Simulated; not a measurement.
# ZnH₃NClF: a reaction over two bond lengths

Computed with an electronic-structure code. Level: RKS PBE0-D4/def2-SVP.

### 1 Reference: ZnH₃NClF by itself

Contents of input.yaml:

```yaml
crystal:
  periodic: [false, false, false]
  atoms:
    - { symbol: Zn, position_ang: [-0.491586, -0.824857, -0.752256] }
    - { symbol: "N", position_ang: [0.661548, 0.372509, 0.767734] }
    - { symbol: Cl, position_ang: [-1.011377, -2.576802, -1.818903] }
    - { symbol: H, position_ang: [-0.2332, 1.144384, 0.141555] }
    - { symbol: F, position_ang: [-1.105472, 1.21098, -0.689516] }
    - { symbol: H, position_ang: [1.661146, 0.52036, 0.592034] }
    - { symbol: H, position_ang: [0.51894, 0.153426, 1.759452] }
basis:
  gaussian: { orbitals: def2-SVP }
hamiltonian:
  xc: pbe0
  dispersion: d4
output:
  forces: true
relax:
  f_tol: 0.02
  max_steps: 120
  constraints:
    - { distance: [0, 4] }
    - { distance: [1, 3] }
    - { distance: [0, 1] }
    - { distance: [3, 4] }
  escape_saddle: false
```

Started as:

```console
dft run input.yaml --threads 1 --pin off --max-ram 2560MiB --backend cpu --events-out ev --progress --plain --runs-dir out
```

Q: Estimate wall time and peak memory on 1 thread of Arm Neoverse V1, shared host.

About 18 s, with a peak of 0.2 GiB.
